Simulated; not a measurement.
# ZnBr2: how the settings move a single-point run

How sensitive is a single-point run of ZnBr2 to its settings? A reference run comes first, then six runs with altered input. The cell is built on a prototype (fluorite) and needn't be the phase found in nature.

Computed with an electronic-structure code (reference: DFT, PBE, plane waves, PAW, unless a step's input says otherwise).

2 further runs of the same task are left out: 1 for a known fault of the program, 1 set aside as unsound or not needed.

## (1) The structure to begin with

The structure is cubic, space group Fm-3m (No. 225). Conventional cell: a = 6.692 Å, b = 6.692 Å, c = 6.692 Å, α = 90.00°, β = 90.00°, γ = 90.00°. Zn (site symmetry m-3m) has 8 Br at 2.90 Å as nearest neighbours. Br (site symmetry -43m) is surrounded by 4 Zn at 2.90 Å.

Coordinates:

```cif
data_structure
_symmetry_space_group_name_H-M 'P 1'
_symmetry_Int_Tables_number 1
_cell_length_a 4.7319
_cell_length_b 4.7319
_cell_length_c 4.7319
_cell_angle_alpha 60.000
_cell_angle_beta 60.000
_cell_angle_gamma 60.000
_cell_volume 74.92
loop_
_atom_site_label
_atom_site_type_symbol
_atom_site_fract_x
_atom_site_fract_y
_atom_site_fract_z
_atom_site_occupancy
Zn1 Zn 0.00000 0.00000 0.00000 1
Br1 Br 0.25000 0.25000 0.25000 1
Br2 Br 0.75000 0.75000 0.75000 1
```

## (2) Baseline

Input file input.yaml:

```yaml
crystal:
  lattice:
    - [0.0, 3.3459756228, 3.3459756228]
    - [3.3459756228, 0.0, 3.3459756228]
    - [3.3459756228, 3.3459756228, 0.0]
  atoms:
    - { symbol: Zn, position: [0.0, 0.0, 0.0] }
    - { symbol: Br, position: [0.25, 0.25, 0.25] }
    - { symbol: Br, position: [0.75, 0.75, 0.75] }
kpoints:
  mp_grid: { grid: [4, 4, 4] }
hamiltonian:
  xc: pbe
scf:
  occupations: { method: fermi_dirac, width: 0.02 }
  n_extra_bands: 4
output:
  forces: true
  stress: true
  eigenvalues: true
```

Started as:

```
dft run input.yaml --threads 4 --pin off --max-ram 3686MiB --backend cpu --events-out ev --progress --plain --runs-dir out
```

The main lines of its log:

```text
[...]
Basis set: ecut = 420 eV, 1459 PW (Γ), exchange–correlation on 64×64×64 points (8 copies of the dense FFT grid, shifted against one another)
[...]
k-points: 8 of 64
[...]
SCF iter   1: F=—  HF=-8886.319158 eV  |F-HF|=—  |Δ(HF+E_count)|=         —  Δρ=2.79e-3  dr2=4.16e-3  ethr=1.77e-3  ⟨swp⟩=6.8  Hψ=754  notcnv=0
preconditioner: auto → none  [insulator: Δε(μ)=1.011 eV  Ē_g=10.977 eV  σ=0.020 eV  W_gap=0.67  n_scr=14 (ndim 8)  ℏωp=21.9 eV  f_vac=0.056  D(μ)=1.04/eV (n_scr^D=0)  ε∞_Penn≈5.0]
SCF iter   2: F=—  HF=-8886.318195 eV  |F-HF|=—  |Δ(HF+E_count)|=   9.63e-4  Δρ=9.49e-4  dr2=5.06e-4  ethr=1.60e-5  ⟨swp⟩=2.0  Hψ=335  notcnv=0
[...]
SCF iter   6: F=—  HF=-8886.318005 eV  |F-HF|=—  |Δ(HF+E_count)|=   7.63e-7  Δρ=1.64e-5  dr2=3.10e-7  ethr=1.68e-8  ⟨swp⟩=2.0  Hψ=230  notcnv=0
SCF iter   7: F=-8886.318005 eV  HF=-8886.318005 eV  |F-HF|=5.72e-8  |Δ(HF+E_count)|=   6.29e-8  Δρ=9.30e-6  dr2=8.14e-8  ethr=3.85e-10  ⟨swp⟩=5.5  Hψ=603  notcnv=0
[...]
SCF converged after 7 iterations
Free energy (F): -8886.318005 eV
[...]
E sigma→0 (E₀):  -8886.317403 eV
[...]
Fermi energy:    4.904476 eV
[...]
  P = ⅓ Tr σ = 1.4257 GPa (14.257 kbar)
[...]
```

Wall time 0.4 s (4 threads of Arm Neoverse V1, shared host); peak memory 0.32 GiB.

## (3) Variant: occupations.method methfessel_paxton, occupations.width 0.2

input.yaml: that of step 2 with these lines changed.

```diff
@@ -14,3 +14,3 @@
 scf:
-  occupations: { method: fermi_dirac, width: 0.02 }
+  occupations: { method: methfessel_paxton, width: 0.2 }
   n_extra_bands: 4
```

Started as:

```
dft run input.yaml --threads 4 --pin off --max-ram 3686MiB --backend cpu --events-out ev --progress --plain --runs-dir out
```

What it wrote, cut to the lines that bear on the results:

```text
Warning: RAYON_NUM_THREADS=4 ignored (pool sized by the plan → 4); use --threads N
scf.n_extra_bands = 4 over 13 filled bands (N_el = 26.0): the run solves 17 bands
[...]
Pseudopotentials: kind: paw
Pseudopotential: Zn, paw, valence charge 12, recommended cutoff 420 eV (normal), Zn.paw
Pseudopotential: Br, paw, valence charge 7, recommended cutoff 420 eV (normal), Br.paw
Functional definition: PBE
[...]
Crystal: 3 atoms, lattice volume = 74.920 Å³
Basis set: ecut = 420 eV, 1459 PW (Γ), exchange–correlation on 64×64×64 points (8 copies of the dense FFT grid, shifted against one another)
Bands: 17, of which v1, the nominal top of the filled ones, is band 13 counted from 1 (12 counted from 0)
Symmetry: 48 space group operations
Space group: Fm-3m (ITA 225), of the structure as read, at distance tolerance 4.2e-5 Å
k-points: 8 of 64
[...]
SCF iter   1: F=—  HF=-8886.318058 eV  |F-HF|=—  |Δ(HF+E_count)|=         —  Δρ=2.79e-3  dr2=4.12e-3  ethr=1.77e-3  ⟨swp⟩=6.0  Hψ=710  notcnv=0
[...]
SCF iter   7: F=-8886.316962 eV  HF=-8886.316963 eV  |F-HF|=6.33e-8  |Δ(HF+E_count)|=   2.56e-8  S|Δr|=    0.00e0  Δρ=9.74e-6  dr2=8.84e-8  ethr=3.85e-10  ⟨swp⟩=5.5  Hψ=618  notcnv=0
[...]
SCF converged after 7 iterations
Stability not checked: this state was not tested for a lower state beside it, because cold or Methfessel-Paxton smearing, or corrected tetrahedra, fill the levels in a way that the test cannot read (fill_not_monotonic; see scf.lower_state_search)
Free energy (F): -8886.316962 eV
[...]
E sigma→0 (E₀):  -8886.317561 eV
Entropy (-TS):   0.002394 eV (0.798 meV/atom)
Fermi energy:    4.906471 eV
[...]
--- Forces (eV/Å), atoms counted from 1 ---
  atom   1  Zn    -0.00000000     0.00000000     0.00000000
  atom   2  Br     0.00000000    -0.00000000     0.00000000
  atom   3  Br     0.00000000    -0.00000000     0.00000000
[...]
--- Stress (GPa, compression-positive) ---
        1.417896       0.000000       0.000000
       -0.000000       1.417896      -0.000000
       -0.000000       0.000000       1.417896
  P = ⅓ Tr σ = 1.4179 GPa (14.179 kbar)
--- Band table (eV; the first three rows and the last of 8) ---
  k-point 0: bands = ["-10.2712", "-8.5047", "-1.8980", "-1.8980", "-1.8980", "-1.7031", "-1.7031", "2.1473", "2.1473", "2.1473", "3.7385", "3.7385", "3.7385", "4.5319", "9.0218", "9.0218", "9.0218"]
[...]
```

Wall time 0.4 s (4 threads of Arm Neoverse V1, shared host); peak memory 0.32 GiB.

Changing the smearing leaves the energy as it was (-0.1 meV/atom).

## (4) Changing settings: mixing.beta 0.05

input.yaml: that of step 2 with these lines changed.

```diff
@@ -16,2 +16,4 @@
   n_extra_bands: 4
+  mixing: { beta: 0.05 }
+  max_iter: 54
 output:
```

Started as:

```
dft run input.yaml --threads 4 --pin off --max-ram 3686MiB --backend cpu --events-out ev --progress --plain --runs-dir out
```

What it wrote, cut to the lines that bear on the results:

```text
Warning: RAYON_NUM_THREADS=4 ignored (pool sized by the plan → 4); use --threads N
scf.n_extra_bands = 4 over 13 filled bands (N_el = 26.0): the run solves 17 bands
[...]
Pseudopotentials: kind: paw
Pseudopotential: Zn, paw, valence charge 12, recommended cutoff 420 eV (normal), Zn.paw
Pseudopotential: Br, paw, valence charge 7, recommended cutoff 420 eV (normal), Br.paw
Functional definition: PBE
[...]
Crystal: 3 atoms, lattice volume = 74.920 Å³
Basis set: ecut = 420 eV, 1459 PW (Γ), exchange–correlation on 64×64×64 points (8 copies of the dense FFT grid, shifted against one another)
Bands: 17, of which v1, the nominal top of the filled ones, is band 13 counted from 1 (12 counted from 0)
Symmetry: 48 space group operations
Space group: Fm-3m (ITA 225), of the structure as read, at distance tolerance 4.2e-5 Å
k-points: 8 of 64
[...]
SCF iter  10: F=-8886.318005 eV  HF=-8886.318005 eV  |F-HF|=6.53e-8  |Δ(HF+E_count)|=   1.65e-5  Δρ=9.09e-6  dr2=7.76e-8  ethr=3.85e-10  ⟨swp⟩=6.0  Hψ=900  notcnv=0
[...]
SCF converged after 10 iterations
Free energy (F): -8886.318005 eV
[...]
E sigma→0 (E₀):  -8886.317403 eV
Entropy (-TS):   -0.001205 eV (-0.402 meV/atom)
Fermi energy:    4.904164 eV
[...]
--- Forces (eV/Å), atoms counted from 1 ---
  atom   1  Zn    -0.00000000    -0.00000000    -0.00000000
  atom   2  Br    -0.00000000    -0.00000000    -0.00000000
  atom   3  Br    -0.00000000    -0.00000000    -0.00000000
[...]
--- Stress (GPa, compression-positive) ---
        1.425723       0.000000       0.000000
       -0.000000       1.425723      -0.000000
        0.000000       0.000000       1.425723
  P = ⅓ Tr σ = 1.4257 GPa (14.257 kbar)
--- Band table (eV; the first three rows and the last of 8) ---
  k-point 0: bands = ["-10.2710", "-8.5045", "-1.8986", "-1.8986", "-1.8986", "-1.7037", "-1.7037", "2.1474", "2.1474", "2.1474", "3.7386", "3.7386", "3.7386", "4.5318", "9.0218", "9.0218", "9.0218"]
[...]
```

Run time: 0.45 s. Hardware: 4 threads of Arm Neoverse V1, shared host; peak memory 0.32 GiB.

The changed mixing doesn't alter the result here (within 0.5 meV/atom). Cost: 10 SCF cycles against 7.

## (5) Changed: preconditioner none

input.yaml: that of step 2 with these lines changed.

```diff
@@ -16,2 +16,3 @@
   n_extra_bands: 4
+  mixing: { preconditioner: none }
 output:
```

Started as:

```
dft run input.yaml --threads 4 --pin off --max-ram 3686MiB --backend cpu --events-out ev --progress --plain --runs-dir out
```

What it wrote, cut to the lines that bear on the results:

```text
Warning: RAYON_NUM_THREADS=4 ignored (pool sized by the plan → 4); use --threads N
scf.n_extra_bands = 4 over 13 filled bands (N_el = 26.0): the run solves 17 bands
[...]
Pseudopotentials: kind: paw
Pseudopotential: Zn, paw, valence charge 12, recommended cutoff 420 eV (normal), Zn.paw
Pseudopotential: Br, paw, valence charge 7, recommended cutoff 420 eV (normal), Br.paw
Functional definition: PBE
[...]
Crystal: 3 atoms, lattice volume = 74.920 Å³
Basis set: ecut = 420 eV, 1459 PW (Γ), exchange–correlation on 64×64×64 points (8 copies of the dense FFT grid, shifted against one another)
Bands: 17, of which v1, the nominal top of the filled ones, is band 13 counted from 1 (12 counted from 0)
Symmetry: 48 space group operations
Space group: Fm-3m (ITA 225), of the structure as read, at distance tolerance 4.2e-5 Å
k-points: 8 of 64
[...]
SCF iter   7: F=-8886.318005 eV  HF=-8886.318005 eV  |F-HF|=5.72e-8  |Δ(HF+E_count)|=   6.29e-8  Δρ=9.30e-6  dr2=8.14e-8  ethr=3.85e-10  ⟨swp⟩=5.5  Hψ=603  notcnv=0
[...]
SCF converged after 7 iterations
Free energy (F): -8886.318005 eV
[...]
E sigma→0 (E₀):  -8886.317403 eV
Entropy (-TS):   -0.001205 eV (-0.402 meV/atom)
Fermi energy:    4.904476 eV
[...]
--- Forces (eV/Å), atoms counted from 1 ---
  atom   1  Zn    -0.00000000     0.00000000     0.00000000
  atom   2  Br    -0.00000000     0.00000000     0.00000000
  atom   3  Br    -0.00000000    -0.00000000     0.00000000
[...]
--- Stress (GPa, compression-positive) ---
        1.425668       0.000000      -0.000000
        0.000000       1.425668       0.000000
        0.000000      -0.000000       1.425668
  P = ⅓ Tr σ = 1.4257 GPa (14.257 kbar)
--- Band table (eV; the first three rows and the last of 8) ---
  k-point 0: bands = ["-10.2707", "-8.5041", "-1.8989", "-1.8989", "-1.8989", "-1.7040", "-1.7040", "2.1476", "2.1476", "2.1476", "3.7389", "3.7389", "3.7389", "4.5317", "9.0218", "9.0218", "9.0218"]
[...]
```

Wall time 0.39 s (4 threads of Arm Neoverse V1, shared host); peak memory 0.31 GiB.

Energy and cycle count are those of the reference, so the change (mixing) left the result and the number of cycles as they were.

## (6) Changing settings: occupations.width 0.5

input.yaml: that of step 2 with these lines changed.

```diff
@@ -14,3 +14,3 @@
 scf:
-  occupations: { method: fermi_dirac, width: 0.02 }
+  occupations: { method: fermi_dirac, width: 0.5 }
   n_extra_bands: 4
```

Started as:

```
dft run input.yaml --threads 4 --pin off --max-ram 3686MiB --backend cpu --events-out ev --progress --plain --runs-dir out
```

What it wrote, cut to the lines that bear on the results:

```text
Warning: RAYON_NUM_THREADS=4 ignored (pool sized by the plan → 4); use --threads N
scf.n_extra_bands = 4 over 13 filled bands (N_el = 26.0): the run solves 17 bands
[...]
Pseudopotentials: kind: paw
Pseudopotential: Zn, paw, valence charge 12, recommended cutoff 420 eV (normal), Zn.paw
Pseudopotential: Br, paw, valence charge 7, recommended cutoff 420 eV (normal), Br.paw
Functional definition: PBE
[...]
Crystal: 3 atoms, lattice volume = 74.920 Å³
Basis set: ecut = 420 eV, 1459 PW (Γ), exchange–correlation on 64×64×64 points (8 copies of the dense FFT grid, shifted against one another)
Bands: 17, of which v1, the nominal top of the filled ones, is band 13 counted from 1 (12 counted from 0)
Symmetry: 48 space group operations
Space group: Fm-3m (ITA 225), of the structure as read, at distance tolerance 4.2e-5 Å
k-points: 8 of 64
[...]
SCF iter   9: F=-8886.602621 eV  HF=-8886.602621 eV  |F-HF|=4.17e-8  |Δ(HF+E_count)|=   5.38e-8  Δρ=9.21e-6  dr2=7.92e-8  ethr=3.85e-10  ⟨swp⟩=6.1  Hψ=656  notcnv=0
[...]
SCF converged after 9 iterations
Free energy (F): -8886.602621 eV
[...]
E sigma→0 (E₀):  -8886.211836 eV
Entropy (-TS):   -0.781570 eV (-260.523 meV/atom)
Fermi energy:    5.507396 eV
[...]
--- Forces (eV/Å), atoms counted from 1 ---
  atom   1  Zn    -0.00000000     0.00000000     0.00000000
  atom   2  Br     0.00000000    -0.00000000    -0.00000000
  atom   3  Br     0.00000000    -0.00000000     0.00000000
[...]
--- Stress (GPa, compression-positive) ---
        2.412238      -0.000000       0.000000
       -0.000000       2.412238      -0.000000
       -0.000000       0.000000       2.412238
  P = ⅓ Tr σ = 2.4122 GPa (24.122 kbar)
--- Band table (eV; the first three rows and the last of 8) ---
  k-point 0: bands = ["-10.3621", "-8.6147", "-1.6931", "-1.6931", "-1.6931", "-1.4766", "-1.4766", "2.0958", "2.0958", "2.0958", "3.6671", "3.6671", "3.6671", "4.6110", "9.0450", "9.0450", "9.0450"]
[...]
```

It took 0.48 s on 4 threads of Arm Neoverse V1, shared host; peak memory 0.32 GiB.

Changing the smearing moves the energy by +35.2 meV/atom (σ→0 values), and the pressure goes from 1.4 to 2.4 GPa. Cost: 9 SCF cycles against 7.

## (7) Changed: occupations.method gaussian, occupations.width 0.001

input.yaml: that of step 2 with these lines changed.

```diff
@@ -14,3 +14,3 @@
 scf:
-  occupations: { method: fermi_dirac, width: 0.02 }
+  occupations: { method: gaussian, width: 0.001 }
   n_extra_bands: 4
```

Started as:

```
dft run input.yaml --threads 4 --pin off --max-ram 3686MiB --backend cpu --events-out ev --progress --plain --runs-dir out
```

What it wrote, cut to the lines that bear on the results:

```text
Warning: RAYON_NUM_THREADS=4 ignored (pool sized by the plan → 4); use --threads N
scf.n_extra_bands = 4 over 13 filled bands (N_el = 26.0): the run solves 17 bands
[...]
Pseudopotentials: kind: paw
Pseudopotential: Zn, paw, valence charge 12, recommended cutoff 420 eV (normal), Zn.paw
Pseudopotential: Br, paw, valence charge 7, recommended cutoff 420 eV (normal), Br.paw
Functional definition: PBE
[...]
Crystal: 3 atoms, lattice volume = 74.920 Å³
Basis set: ecut = 420 eV, 1459 PW (Γ), exchange–correlation on 64×64×64 points (8 copies of the dense FFT grid, shifted against one another)
Bands: 17, of which v1, the nominal top of the filled ones, is band 13 counted from 1 (12 counted from 0)
Symmetry: 48 space group operations
Space group: Fm-3m (ITA 225), of the structure as read, at distance tolerance 4.2e-5 Å
k-points: 8 of 64
[...]
SCF iter   8: F=-8886.316835 eV  HF=-8886.316834 eV  |F-HF|=2.04e-8  |Δ(HF+E_count)|=   3.35e-8  Δρ=4.90e-6  dr2=6.92e-9  ethr=3.85e-10  ⟨swp⟩=5.9  Hψ=621  notcnv=0
[...]
SCF converged after 8 iterations
Free energy (F): -8886.316835 eV
[...]
E sigma→0 (E₀):  -8886.316822 eV
Entropy (-TS):   -0.000024 eV (-0.008 meV/atom)
Fermi energy:    4.890763 eV
[...]
--- Forces (eV/Å), atoms counted from 1 ---
  atom   1  Zn    -0.00000000     0.00000000     0.00000000
  atom   2  Br    -0.00000000     0.00000000    -0.00000000
  atom   3  Br     0.00000000     0.00000000     0.00000000
[...]
--- Stress (GPa, compression-positive) ---
        1.425854       0.000000       0.000000
        0.000000       1.425854      -0.000000
       -0.000000      -0.000000       1.425854
  P = ⅓ Tr σ = 1.4259 GPa (14.259 kbar)
--- Band table (eV; the first three rows and the last of 8) ---
  k-point 0: bands = ["-10.2708", "-8.5042", "-1.8988", "-1.8988", "-1.8988", "-1.7039", "-1.7039", "2.1475", "2.1475", "2.1475", "3.7388", "3.7388", "3.7388", "4.5318", "9.0219", "9.0219", "9.0219"]
[...]
```

Wall time 0.44 s (4 threads of Arm Neoverse V1, shared host); peak memory 0.32 GiB.

Changing the smearing hardly moves the energy: +0.2 meV/atom. Cost: 8 SCF cycles against 7.

## (8) Changed: n_extra_bands 1

input.yaml: that of step 2 with these lines changed.

```diff
@@ -15,3 +15,3 @@
   occupations: { method: fermi_dirac, width: 0.02 }
-  n_extra_bands: 4
+  n_extra_bands: 1
 output:
```

Started as:

```
dft run input.yaml --threads 4 --pin off --max-ram 3686MiB --backend cpu --events-out ev --progress --plain --runs-dir out
```

What it wrote, cut to the lines that bear on the results:

```text
Warning: RAYON_NUM_THREADS=4 ignored (pool sized by the plan → 4); use --threads N
scf.n_extra_bands = 1 over 13 filled bands (N_el = 26.0): the run solves 14 bands
[...]
Pseudopotentials: kind: paw
Pseudopotential: Zn, paw, valence charge 12, recommended cutoff 420 eV (normal), Zn.paw
Pseudopotential: Br, paw, valence charge 7, recommended cutoff 420 eV (normal), Br.paw
Functional definition: PBE
[...]
Crystal: 3 atoms, lattice volume = 74.920 Å³
Basis set: ecut = 420 eV, 1459 PW (Γ), exchange–correlation on 64×64×64 points (8 copies of the dense FFT grid, shifted against one another)
Bands: 14, of which v1, the nominal top of the filled ones, is band 13 counted from 1 (12 counted from 0)
Symmetry: 48 space group operations
Space group: Fm-3m (ITA 225), of the structure as read, at distance tolerance 4.2e-5 Å
k-points: 8 of 64
[...]
SCF iter   1: F=—  HF=-8886.319158 eV  |F-HF|=—  |Δ(HF+E_count)|=         —  Δρ=2.61e-3  dr2=3.31e-3  ethr=1.77e-3  ⟨swp⟩=6.1  Hψ=602  notcnv=0
[...]
SCF iter   7: F=-8886.318005 eV  HF=-8886.318005 eV  |F-HF|=1.57e-8  |Δ(HF+E_count)|=   1.98e-7  Δρ=5.77e-6  dr2=2.82e-8  ethr=3.85e-10  ⟨swp⟩=5.1  Hψ=509  notcnv=0
[...]
SCF converged after 7 iterations
Free energy (F): -8886.318005 eV
[...]
E sigma→0 (E₀):  -8886.317403 eV
Entropy (-TS):   -0.001205 eV (-0.402 meV/atom)
Fermi energy:    4.904385 eV
[...]
--- Forces (eV/Å), atoms counted from 1 ---
  atom   1  Zn    -0.00000000     0.00000000    -0.00000000
  atom   2  Br     0.00000000    -0.00000000    -0.00000000
  atom   3  Br     0.00000000     0.00000000     0.00000000
[...]
--- Stress (GPa, compression-positive) ---
        1.425673      -0.000000      -0.000000
        0.000000       1.425673      -0.000000
       -0.000000       0.000000       1.425673
  P = ⅓ Tr σ = 1.4257 GPa (14.257 kbar)
--- Band table (eV; the first three rows and the last of 8) ---
  k-point 0: bands = ["-10.2708", "-8.5042", "-1.8989", "-1.8989", "-1.8989", "-1.7040", "-1.7040", "2.1475", "2.1475", "2.1475", "3.7388", "3.7388", "3.7388", "4.5317"]
[...]
```

Wall time 0.42 s (4 threads of Arm Neoverse V1, shared host); peak memory 0.32 GiB.

Energy and cycle count are those of the reference, so the change (band count) left the result and the number of cycles as they were.

## (9) All runs together

```
                                                           run     ending         energy change  pressure (GPa)  gap (eV)  force (eV/Å)  cycles    time
                                                     reference  converged                     0             1.4      0.00          0.00       7   0.4 s
1: occupations.method methfessel_paxton, occupations.width 0.2  converged   -0.1 meV/atom (σ→0)             1.4      0.00          0.00       7   0.4 s
                                           2: mixing.beta 0.05  converged          0.0 meV/atom             1.4      0.00          0.00      10  0.45 s
                                        3: preconditioner none  converged          0.0 meV/atom             1.4      0.00          0.00       7  0.39 s
                                      4: occupations.width 0.5  converged  +35.2 meV/atom (σ→0)             2.4      0.00          0.00       9  0.48 s
       5: occupations.method gaussian, occupations.width 0.001  converged   +0.2 meV/atom (σ→0)             1.4      0.00          0.00       8  0.44 s
                                            6: n_extra_bands 1  converged          0.0 meV/atom             1.4      0.00          0.00       7  0.42 s
```

Residual by cycle in the longest SCF loop of each run; runs are numbered as in the table. The quantity is the density residual dr2, in eV.

```
cycle  reference    run 1    run 2    run 3    run 4    run 5    run 6
    1    0.00416  0.00412  0.00416  0.00416   0.0356  0.00417  0.00331
    2     5.1e-4   4.9e-4  0.00186   5.1e-4   0.0116  0.00451   3.2e-4
    3     1.0e-4   1.0e-4  0.00111   1.0e-4  0.00368   4.1e-4   1.1e-4
    4     6.3e-5   6.0e-5   6.2e-4   6.3e-5   2.9e-4   4.3e-5   4.1e-5
    5     4.4e-6   4.3e-6   1.4e-4   4.4e-6   2.3e-4   1.4e-5   2.1e-6
    6     3.1e-7   3.6e-7   2.8e-4   3.1e-7   4.5e-5   4.8e-6   1.1e-7
    7     8.1e-8   8.8e-8   1.5e-4   8.1e-8   2.3e-6   3.3e-7   2.8e-8
    8          -        -   8.2e-5        -   3.9e-7   6.9e-9        -
    9          -        -   4.5e-5        -   7.9e-8        -        -
   10          -        -   7.8e-8        -        -        -        -
```

